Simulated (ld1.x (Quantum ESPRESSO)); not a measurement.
# V: generating and testing a TM potential

Task: generate the file, and judge it by its errors in other configurations, its logarithmic derivatives, its ghosts and its cutoff.

Method: ld1.x (Quantum ESPRESSO) 7.5, LDA (PW92), scalar-relativistic.

### Step 1. The atom and the settings

The settings as typed:

```
element                 : vanadium (V, Z = 23)
type                    : norm-conserving Troullier–Martins (Kleinman–Bylander form)
frozen core             : [Ne] 3s2
valence charge          : 11
reference configuration : 3p6 3d3 4s1 4p0 (charge +1)
partial waves           : 4s (bound): rc 2.45 bohr; 3p (bound): rc 0.95 bohr; 4f channel at 0.25 Ry: rc 2.30 bohr; 3d (bound): rc 2.20 bohr
local potential         : the d channel
core correction         : Bessel-smoothed model core inside 0.90 bohr
```

The nodes and maxima of the atom's own shells, from an earlier all-electron run, set the scale for the radii.

All-electron outer shells of the reference configuration (LDA (PW92), scalar-relativistic, ld1.x):

| shell | level (eV) | outermost node (bohr) | outermost maximum (bohr) |
| --- | --- | --- | --- |
| 2p | -510.44 | – | 0.21 |
| 3s | -77.51 | 0.38 | 0.82 |
| 3p | -51.64 | 0.35 | 0.84 |
| 3d | -12.92 | – | 0.88 |
| 4s | -11.16 | 1.17 | 2.59 |
| 4p | -7.01 | 1.29 | 3.16 |

### Step 2. The generation run

Contents of V.in:

```
 &input
   title='V', zed=23., rel=1, dft='PW', iswitch=3,
   config='[Ar] 3d3 4s1 4p0 4f-2',
   nld=4, rlderiv=2.65, eminld=-6.0, emaxld=5.0, deld=0.02
 /
 &inputp
   pseudotype=2, tm=.true., lloc=2,
   nlcc=.true., new_core_ps=.true., rcore=0.90,
   file_pseudopw='V.UPF', file_wfcaegen='ae.wfc', file_wfcncgen='nc.wfc', file_beta='beta', file_chi='chi'
 /
4
4S  1  0   1.00   0.00  2.45  2.45  0.0
3P  2  1   6.00   0.00  0.95  0.95  0.0
4F  4  3  -2.00   0.25  2.30  2.30  0.0
3D  3  2   3.00   0.00  2.20  2.20  0.0
 &test
   configts(1)='3p6 3d3 4s1 4p0'
 /
```

Command:

```bash
ld1.x < V.in > V.out
```

What the program wrote to V.out (without the banner and most projector matrices):

```text
     Program LD1 v.7.5
     --------------------------- All-electron run ----------------------------

     V
     scalar relativistic calculation

     atomic number is 23.00
     dft =PW   lsd =0 sic =0 latt =0  beta=0.20 tr2=1.0E-14
     Exchange-correlation= PW
                           (   1   4   0   0   0   0   0)
     mesh =1181 r(mesh) = 100.93793 a.u. xmin = -7.00 dx = 0.01250
     1 Ry =  13.60569312 eV, c = 137.03599908

     n l     nl                  e(Ry)          e(Ha)          e(eV)
     1 0     1S 1( 2.00)      -393.8728      -196.9364     -5358.9122
     2 0     2S 1( 2.00)       -44.7373       -22.3686      -608.6815
     2 1     2P 1( 6.00)       -37.5168       -18.7584      -510.4427
     3 0     3S 1( 2.00)        -5.6970        -2.8485       -77.5117
     3 1     3P 1( 6.00)        -3.7957        -1.8978       -51.6429
     3 2     3D 1( 3.00)        -0.9494        -0.4747       -12.9178
     4 0     4S 1( 1.00)        -0.8202        -0.4101       -11.1588
     4 1     4P 1( 0.00)        -0.5155        -0.2577        -7.0132

     final scf error:  2.4E-15 reached in  38 iterations

     Etot =   -1893.539440 Ry,    -946.769720 Ha,  -25762.916537 eV

     Ekin =    1910.087920 Ry,     955.043960 Ha,   25988.070083 eV
     Encl =   -4498.890931 Ry,   -2249.445465 Ha,  -61210.529399 eV
     Eh   =     781.160132 Ry,     390.580066 Ha,   10628.225032 eV
     Exc  =     -85.896561 Ry,     -42.948281 Ha,   -1168.682253 eV

     normalization and overlap integrals

     s(1S/1S) =  1.000000  <r> =   0.0666  <r2> =    0.0060  r(max) =   0.0435
     s(2S/2S) =  1.000000  <r> =   0.3091  <r2> =    0.1129  r(max) =   0.2565
     s(2P/2P) =  1.000000  <r> =   0.2745  <r2> =    0.0929  r(max) =   0.2074
     s(3S/3S) =  1.000000  <r> =   0.9507  <r2> =    1.0439  r(max) =   0.8204
     s(3P/3P) =  1.000000  <r> =   1.0179  <r2> =    1.2228  r(max) =   0.8411
     s(3D/3D) =  1.000000  <r> =   1.3829  <r2> =    2.5137  r(max) =   0.8843
     s(4S/4S) =  1.000000  <r> =   3.0141  <r2> =   10.3436  r(max) =   2.5909
     s(4P/4P) =  1.000000  <r> =   3.7169  <r2> =   15.8084  r(max) =   3.1645

     ------------------------ End of All-electron run ------------------------

     --------------------- Generating NC pseudopotential ---------------------

      Generating local pot.: lloc=2, matching radius rcloc =   2.2000

      Computing core charge for nlcc:

       r > 0.91 : true rho core
      Core charge pseudized with two Bessel functions
      Integrated core pseudo-charge :   2.73

      Wfc   4S  rcut= 2.434  Using Troullier-Martins method

      Wfc   3P  rcut= 0.941  Using Troullier-Martins method

      Wfc   4F  rcut= 2.315  Using Troullier-Martins method

     ------------------- End of pseudopotential generation -------------------

     [... the all-electron block is printed once more ...]


     Computing logarithmic derivative in   2.63999

       Warning: n=2, l=1 expected 0 nodes, found 1
       Setting wfc to zero for this iteration
       (This warning will only be printed once per wavefunction)

     Computing logarithmic derivative in   2.63999
     Computing the partial wave expansion
     R is outside the sphere for l=    0 j= 0.00
     R is outside the sphere for l=    1 j= 0.00
       no projector for channel:   2
     R is outside the sphere for l=    3 j= 0.00

     ---------------------- Testing the pseudopotential ----------------------

     V
     scalar relativistic calculation

     atomic number is 23.00   valence charge is 11.00
     dft =PW   lsd =0 sic =0 latt =0  beta=0.20 tr2=1.0E-14
     mesh =1181 r(mesh) = 100.93793 xmin = -7.00 dx = 0.01250

     n l     nl             e AE (Ry)        e PS (Ry)    De AE-PS (Ry)
     2 1     3P   1( 6.00)       -3.79568       -3.79575        0.00006
     3 2     3D   1( 3.00)       -0.94944       -0.94945        0.00000
     1 0     4S   1( 1.00)       -0.82016       -0.82016        0.00000
     3 1     4P   1( 0.00)       -0.51546       -0.48434       -0.03112  !

     eps = 5.5E-15  iter = 17

     Etot =   -1893.539440 Ry,    -946.769720 Ha,  -25762.916537 eV
     Etotps =   -97.626674 Ry,     -48.813337 Ha,   -1328.278571 eV

     Ekin =      52.658222 Ry,      26.329111 Ha,     716.451607 eV
     Encl =    -217.705195 Ry,    -108.852597 Ha,   -2962.030069 eV
     Ehrt =      70.655722 Ry,      35.327861 Ha,     961.320068 eV
     Ecxc =     -17.355401 Ry,      -8.677700 Ha,    -236.132254 eV
     (Ecc =      -3.158778 Ry,      -1.579389 Ha,     -42.977365 eV)
     Epseu=      14.119977 Ry,       7.059989 Ha,     192.112077 eV

     ---------------------- End of pseudopotential test ----------------------
```

Wall time 2.9 s (1 thread, shared host). This counts the later configuration tests of the new file too.

All-electron and pseudo partial waves u(r) = r·R(r), from the program's wave files:

```csv
r (bohr),3d AE,3d PS,4s AE,4s PS
0.123,0.0650,0.0074,0.0916,0.0139
0.245,0.2544,0.0547,0.1686,0.0283
0.368,0.4642,0.1662,0.0026,0.0441
0.490,0.6311,0.3361,-0.1779,0.0615
0.613,0.7430,0.5372,-0.2827,0.0816
0.735,0.8033,0.7232,-0.3013,0.1049
0.858,0.8248,0.8592,-0.2546,0.1323
0.980,0.8192,0.9248,-0.1680,0.1643
1.103,0.7958,0.9253,-0.0605,0.2018
1.225,0.7621,0.8795,0.0520,0.2442
1.348,0.7220,0.8093,0.1620,0.2921
1.470,0.6793,0.7341,0.2624,0.3434
1.593,0.6354,0.6639,0.3520,0.3973
1.715,0.5922,0.6040,0.4281,0.4505
1.838,0.5499,0.5534,0.4917,0.5010
1.960,0.5097,0.5103,0.5424,0.5455
2.083,0.4712,0.4713,0.5820,0.5827
2.205,0.4352,0.4352,0.6107,0.6108
2.328,0.4011,0.4011,0.6303,0.6303
2.450,0.3695,0.3695,0.6414,0.6414
2.573,0.3398,0.3398,0.6455,0.6455
2.695,0.3123,0.3123,0.6435,0.6435
2.818,0.2866,0.2866,0.6362,0.6362
2.940,0.2629,0.2629,0.6246,0.6246
3.063,0.2408,0.2408,0.6093,0.6093
3.185,0.2206,0.2206,0.5914,0.5914
```

### Step 3. Testing the new file in other configurations

Contents of V.test.in:

```
 &input
   title='V', zed=23., rel=1, dft='PW', iswitch=2,
   config='[Ar] 3d3 4s1 4p0 4f-2'
 /
 &test
   file_pseudo='V.UPF', nconf=10,
   configts(1)='3p6 3d3 4s1 4p0',
   configts(2)='3p6 3d3 4s2 4p0',
   configts(3)='3p6 3d3 4s0 4p0',
   configts(4)='3p6 3d2 4s0 4p0',
   configts(5)='3p6 3d3 4s1.5 4p0',
   configts(6)='3p6 3d2 4s2 4p1',
   configts(7)='3p6 3d3 4s0 4p1',
   configts(8)='3p6 3d4 4s1 4p0',
   configts(9)='3p6 3d3 4s1 4p0', lsdts(9)=1,
   configts(10)='3p6 3d3 4s2 4p0', lsdts(10)=1
 /
```

Command:

```bash
ld1.x < V.test.in > V.test.out
```

V.test.out, the pseudopotential blocks, each with the warnings that came before it:

```text
     Warning: n=2, l=1 expected 0 nodes, found 1
     ---------------------- Testing the pseudopotential ----------------------

     V
     scalar relativistic calculation

     atomic number is 23.00   valence charge is 11.00
     dft =PW   lsd =0 sic =0 latt =0  beta=0.20 tr2=1.0E-14
     mesh =1181 r(mesh) = 100.93793 xmin = -7.00 dx = 0.01250

     n l     nl             e AE (Ry)        e PS (Ry)    De AE-PS (Ry)
     2 1     3P   1( 6.00)       -3.79568       -3.79575        0.00006
     3 2     3D   1( 3.00)       -0.94944       -0.94945        0.00000
     1 0     4S   1( 1.00)       -0.82016       -0.82016        0.00000
     3 1     4P   1( 0.00)       -0.51546       -0.48434       -0.03112  !

     eps = 5.5E-15  iter = 17

     Etot =   -1893.539440 Ry,    -946.769720 Ha,  -25762.916537 eV
     Etotps =   -97.626674 Ry,     -48.813337 Ha,   -1328.278571 eV

     Ekin =      52.658222 Ry,      26.329111 Ha,     716.451607 eV
     Encl =    -217.705195 Ry,    -108.852597 Ha,   -2962.030069 eV
     Ehrt =      70.655722 Ry,      35.327861 Ha,     961.320068 eV
     Ecxc =     -17.355401 Ry,      -8.677700 Ha,    -236.132254 eV
     (Ecc =      -3.158778 Ry,      -1.579389 Ha,     -42.977365 eV)
     Epseu=      14.119977 Ry,       7.059989 Ha,     192.112077 eV

     ---------------------- End of pseudopotential test ----------------------

     ---------------------- Testing the pseudopotential ----------------------

     V
     [...]
     n l     nl             e AE (Ry)        e PS (Ry)    De AE-PS (Ry)
     2 1     3P   1( 6.00)       -3.23093       -3.23539        0.00446
     3 2     3D   1( 3.00)       -0.39554       -0.39672        0.00118
     1 0     4S   1( 2.00)       -0.35620       -0.35615       -0.00005
     3 1     4P   1( 0.00)       -0.11216       -0.09567       -0.01650  !

     eps = 1.6E-15  iter = 23

     Etot =   -1894.122584 Ry,    -947.061292 Ha,  -25770.850618 eV
     Etotps =   -98.209799 Ry,     -49.104900 Ha,   -1336.212393 eV
     dEtot_ae =      -0.583144 Ry
     dEtot_ps =      -0.583125 Ry,   Delta E=      -0.000019 Ry

     [...]
     ---------------------- End of pseudopotential test ----------------------

     ---------------------- Testing the pseudopotential ----------------------

     V
     [...]
     n l     nl             e AE (Ry)        e PS (Ry)    De AE-PS (Ry)
     2 1     3P   1( 6.00)       -4.45221       -4.44739       -0.00482
     3 2     3D   1( 3.00)       -1.58660       -1.58609       -0.00051
     1 0     4S   1( 0.00)       -1.31446       -1.31616        0.00170
     3 1     4P   1( 0.00)       -0.95064       -0.90271       -0.04793  !

     eps = 6.4E-15  iter = 14

     Etot =   -1892.470887 Ry,    -946.235444 Ha,  -25748.378139 eV
     Etotps =   -96.557508 Ry,     -48.278754 Ha,   -1313.731826 eV
     dEtot_ae =       1.068553 Ry
     dEtot_ps =       1.069166 Ry,   Delta E=      -0.000614 Ry

     [...]
     ---------------------- End of pseudopotential test ----------------------

     ---------------------- Testing the pseudopotential ----------------------

     V
     [...]
     n l     nl             e AE (Ry)        e PS (Ry)    De AE-PS (Ry)
     2 1     3P   1( 6.00)       -5.67949       -5.67817       -0.00132
     3 2     3D   1( 2.00)       -2.73547       -2.71741       -0.01806  !
     1 0     4S   1( 0.00)       -2.03416       -2.03716        0.00300
     3 1     4P   1( 0.00)       -1.59176       -1.51869       -0.07306  !

     eps = 1.8E-15  iter = 12

     Etot =   -1890.327493 Ry,    -945.163747 Ha,  -25719.215772 eV
     Etotps =   -94.420011 Ry,     -47.210006 Ha,   -1284.649696 eV
     dEtot_ae =       3.211947 Ry
     dEtot_ps =       3.206663 Ry,   Delta E=       0.005284 Ry

     [...]
     ---------------------- End of pseudopotential test ----------------------

     ---------------------- Testing the pseudopotential ----------------------

     V
     [...]
     n l     nl             e AE (Ry)        e PS (Ry)    De AE-PS (Ry)
     2 1     3P   1( 6.00)       -3.50001       -3.50246        0.00246
     3 2     3D   1( 3.00)       -0.66015       -0.66079        0.00063
     1 0     4S   1( 1.50)       -0.58070       -0.58061       -0.00008
     3 1     4P   1( 0.00)       -0.30488       -0.28112       -0.02375  !

     eps = 4.9E-15  iter = 19

     Etot =   -1893.889109 Ry,    -946.944555 Ha,  -25767.674027 eV
     Etotps =   -97.976340 Ry,     -48.988170 Ha,   -1333.036010 eV
     dEtot_ae =      -0.349669 Ry
     dEtot_ps =      -0.349665 Ry,   Delta E=      -0.000004 Ry

     [...]
     ---------------------- End of pseudopotential test ----------------------

     ---------------------- Testing the pseudopotential ----------------------

     V
     [...]
     n l     nl             e AE (Ry)        e PS (Ry)    De AE-PS (Ry)
     2 1     3P   1( 6.00)       -3.70074       -3.73871        0.03798  !
     3 2     3D   1( 2.00)       -0.79819       -0.81556        0.01736  !
     1 0     4S   1( 2.00)       -0.49169       -0.50411        0.01242  !
     3 1     4P   1( 1.00)       -0.19675       -0.18124       -0.01551  !

     eps = 9.2E-15  iter = 19

     Etot =   -1893.687583 Ry,    -946.843791 Ha,  -25764.932125 eV
     Etotps =   -97.748208 Ry,     -48.874104 Ha,   -1329.932122 eV
     dEtot_ae =      -0.148143 Ry
     dEtot_ps =      -0.121534 Ry,   Delta E=      -0.026609 Ry

     [...]
     ---------------------- End of pseudopotential test ----------------------

     ---------------------- Testing the pseudopotential ----------------------

     V
     [...]
     n l     nl             e AE (Ry)        e PS (Ry)    De AE-PS (Ry)
     2 1     3P   1( 6.00)       -3.88787       -3.90546        0.01760  !
     3 2     3D   1( 3.00)       -1.03486       -1.05533        0.02048  !
     1 0     4S   1( 0.00)       -0.87285       -0.88712        0.01427  !
     3 1     4P   1( 1.00)       -0.56310       -0.54200       -0.02110  !

     eps = 6.2E-15  iter = 15

     Etot =   -1893.232565 Ry,    -946.616283 Ha,  -25758.741292 eV
     Etotps =   -97.286825 Ry,     -48.643413 Ha,   -1323.654690 eV
     dEtot_ae =       0.306875 Ry
     dEtot_ps =       0.339849 Ry,   Delta E=      -0.032974 Ry

     [...]
     ---------------------- End of pseudopotential test ----------------------

     ---------------------- Testing the pseudopotential ----------------------

     V
     [...]
     n l     nl             e AE (Ry)        e PS (Ry)    De AE-PS (Ry)
     2 1     3P   1( 6.00)       -2.97220       -2.95878       -0.01342  !
     3 2     3D   1( 4.00)       -0.19290       -0.18848       -0.00442
     1 0     4S   1( 1.00)       -0.29698       -0.29819        0.00121
     3 1     4P   1( 0.00)       -0.08350       -0.07191       -0.01159  !

     eps = 2.0E-15  iter = 30

     Etot =   -1894.083264 Ry,    -947.041632 Ha,  -25770.315643 eV
     Etotps =   -98.168054 Ry,     -49.084027 Ha,   -1335.644416 eV
     dEtot_ae =      -0.543824 Ry
     dEtot_ps =      -0.541380 Ry,   Delta E=      -0.002445 Ry

     [...]
     ---------------------- End of pseudopotential test ----------------------

     ---------------------- Testing the pseudopotential ----------------------

     V
     [...]
     n l     nl             e AE (Ry)        e PS (Ry)    De AE-PS (Ry)
     2 1     3P   1( 3.00)       -3.86358       -3.86265       -0.00093
     3 2     3D   1( 3.00)       -1.01562       -1.02064        0.00501  !
     1 0     4S   1( 1.00)       -0.86384       -0.86379       -0.00005
     3 1     4P   1( 0.00)       -0.54714       -0.51169       -0.03545  !
     2 1     3P   2( 3.00)       -3.65777       -3.65329       -0.00448
     3 2     3D   2( 0.00)       -0.81579       -0.80518       -0.01061  !
     1 0     4S   2( 0.00)       -0.72055       -0.71898       -0.00157
     3 1     4P   2( 0.00)       -0.43833       -0.41292       -0.02540  !

     eps = 1.8E-15  iter = 19

     Etot =   -1893.720459 Ry,    -946.860230 Ha,  -25765.379429 eV
     Etotps =   -97.819472 Ry,     -48.909736 Ha,   -1330.901719 eV
     dEtot_ae =      -0.181019 Ry
     dEtot_ps =      -0.192798 Ry,   Delta E=       0.011779 Ry

     [...]
     ---------------------- End of pseudopotential test ----------------------

     ---------------------- Testing the pseudopotential ----------------------

     V
     [...]
     n l     nl             e AE (Ry)        e PS (Ry)    De AE-PS (Ry)
     2 1     3P   1( 3.00)       -3.29553       -3.29997        0.00443
     3 2     3D   1( 3.00)       -0.45396       -0.46071        0.00675  !
     1 0     4S   1( 1.00)       -0.37691       -0.37679       -0.00012
     3 1     4P   1( 0.00)       -0.12192       -0.10295       -0.01897  !
     2 1     3P   2( 3.00)       -3.10270       -3.10176       -0.00094
     3 2     3D   2( 0.00)       -0.28793       -0.27996       -0.00798  !
     1 0     4S   2( 1.00)       -0.32584       -0.32546       -0.00038
     3 1     4P   2( 0.00)       -0.10009       -0.08667       -0.01342  !

     eps = 5.0E-15  iter = 19

     Etot =   -1894.247629 Ry,    -947.123815 Ha,  -25772.551940 eV
     Etotps =   -98.345779 Ry,     -49.172889 Ha,   -1338.062486 eV
     dEtot_ae =      -0.708189 Ry
     dEtot_ps =      -0.719105 Ry,   Delta E=       0.010915 Ry

     [...]
     ---------------------- End of pseudopotential test ----------------------
```

The tests as a table, with energies relative to 3p6 3d3 4s1 4p0. Spin-polarised rows fill open shells by Hund's rule and count from the unpolarised reference.

```tsv
valence configuration	charge	ΔE all-electron (eV)	error AE − PS (meV)
3p6 3d3 4s2 4p0	0	-7.934	-0.3
3p6 3d3 4s0 4p0	+2	14.538	-8.4
3p6 3d2 4s0 4p0	+3	43.701	+72
3p6 3d3 4s1.5 4p0	+0.5	-4.757	-0.1
3p6 3d2 4s2 4p1	0	-2.016	-362
3p6 3d3 4s0 4p1	+1	4.175	-449
3p6 3d4 4s1 4p0	0	-7.399	-33
3p6 3d3 4s1 4p0 (spin-polarised)	+1	-2.463	+160
3p6 3d3 4s2 4p0 (spin-polarised)	0	-9.635	+149
```

### Step 4. Scattering by logarithmic derivatives

Taken from the files of the generation run. The phase is arctan(r·u′/u) with u = r·R, unwrapped, with energies in Ry. A pole is an energy at which the radial function vanishes at the test radius. The pseudo phase is shifted by a multiple of π to meet the all-electron one at the reference energy. Levels narrower than the energy grid can be missing from the poles. The last column is the largest difference on the grid between −1 and +1 Ry.

| channel | radius (bohr) | reference (Ry) | poles AE | poles PS | window around the reference with phases within 0.05 rad (Ry) | largest difference near zero (rad) |
| --- | --- | --- | --- | --- | --- | --- |
| s | 2.64 | -0.82 | -5.68, 1.43 | 1.19 | -5.6 to 1.8 | 0.020 |
| p | 2.64 | -3.80 | -3.76, 2.35 | -3.76, 2.56 | below -1.1 | 0.428 |
| d | 2.64 | -0.95 | -0.74, 3.80 | -0.73 | below 0.1 | 0.223 |
| f | 2.64 | 0.25 | 3.80 | 3.65 | below 4.5 | 0.000 |

Phases (rad) along the scan:

```csv
E (Ry),p AE,p PS,d AE,d PS
-6.00,1.397,1.397,1.409,1.410
-5.48,1.385,1.386,1.401,1.402
-4.96,1.370,1.371,1.391,1.392
-4.44,1.345,1.347,1.380,1.381
-3.92,1.178,1.182,1.365,1.367
-3.40,-1.770,-1.767,1.347,1.349
-2.88,-1.818,-1.813,1.322,1.325
-2.36,-1.863,-1.854,1.284,1.288
-1.84,-1.925,-1.909,1.214,1.222
-1.32,-2.030,-1.998,0.964,0.979
-0.80,-2.256,-2.168,-1.496,-1.491
-0.28,-2.911,-2.605,-1.817,-1.792
0.24,-3.965,-3.623,-1.999,-1.932
0.76,-4.394,-4.264,-2.352,-2.129
1.28,-4.561,-4.498,-3.367,-2.583
1.80,-4.650,-4.613,-4.205,-3.563
2.32,-4.710,-4.685,-4.475,-4.191
2.84,-4.757,-4.742,-4.596,-4.429
3.36,-4.802,-4.795,-4.668,-4.544
3.88,-4.851,-4.857,-4.720,-4.613
4.40,-4.914,-4.949,-4.766,-4.661
4.92,-5.015,-5.148,-4.812,-4.698
```

### Step 5. Plane-wave convergence, by spherical Bessel functions

This step uses the generator's waves and projectors in a separate script. Basis: spherical Bessel functions vanishing at 20 bohr, q² up to the cutoff; potential fixed at the reference.

All-electron valence levels (Ry): 4s -0.8202, 3p -3.7957, 4p -0.5155, 3d -0.9494. The lowest levels of each channel (Ry) by cutoff; the last column sums, over occupied levels, occupation times the distance from the level at 400 Ry. A positive value at high cutoff is not a bound level.

```csv
cutoff (Ry),s #1,s #2,p #1,p #2,f #1,d #1,Σ f·Δε (mRy)
8,-1.8861,-0.8129,-2.2043,-0.3807,-0.0586,-0.2716,11589.2
15,-5.0086,-0.8194,-3.2910,-0.4451,-0.0586,-0.3430,4848.3
30,-6.9505,-0.8201,-3.7552,-0.4775,-0.0586,-0.8171,640.0
45,-7.0490,-0.8202,-3.7852,-0.4838,-0.0586,-0.9432,81.8
70,-7.0503,-0.8202,-3.7889,-0.4840,-0.0586,-0.9493,41.2
100,-7.0509,-0.8202,-3.7949,-0.4843,-0.0586,-0.9494,4.9
160,-7.0510,-0.8202,-3.7955,-0.4843,-0.0586,-0.9494,1.0
180,-7.0510,-0.8202,-3.7956,-0.4843,-0.0586,-0.9494,0.7
230,-7.0510,-0.8202,-3.7957,-0.4843,-0.0586,-0.9494,0.0
400,-7.0510,-0.8202,-3.7957,-0.4843,-0.0586,-0.9494,0.0
```

The sum stays within 10 mRy from 100 Ry and within 1 mRy from 180 Ry. The sum leaves out empty levels, which can need more. Ghost test: ghost state, bound below the all-electron valence or empty levels of the same l: s at -95.9 eV.

### Step 6. Results

| quantity | value |
| --- | --- |
| cutoffs for 10 and 1 mRy, occupied levels | 100 Ry and 180 Ry |
| bound ghosts | s at -95.93 eV |
| largest test error (AE − PS), unpolarised tests | -449 meV, for 3p6 3d3 4s0 4p1 |
| largest phase difference near zero energy, channels read | 0.428 rad |

A bound ghost (s) makes it unfit for use: electrons can fall into a state that the atom doesn't have. By total energies transferability is poor: the largest error is 449 meV on 4.2 eV, for 3p6 3d3 4s0 4p1. It counts as hard, with 100 Ry needed at the looser tolerance. The slowest occupied level is 3p: taken alone it needs 100 Ry to come within 1 mRy, against 55 Ry for 3d. Of the channels read, p scatters worst near zero energy, by up to 0.43 rad. These are tests on the free atom; a crystal test is still owed.
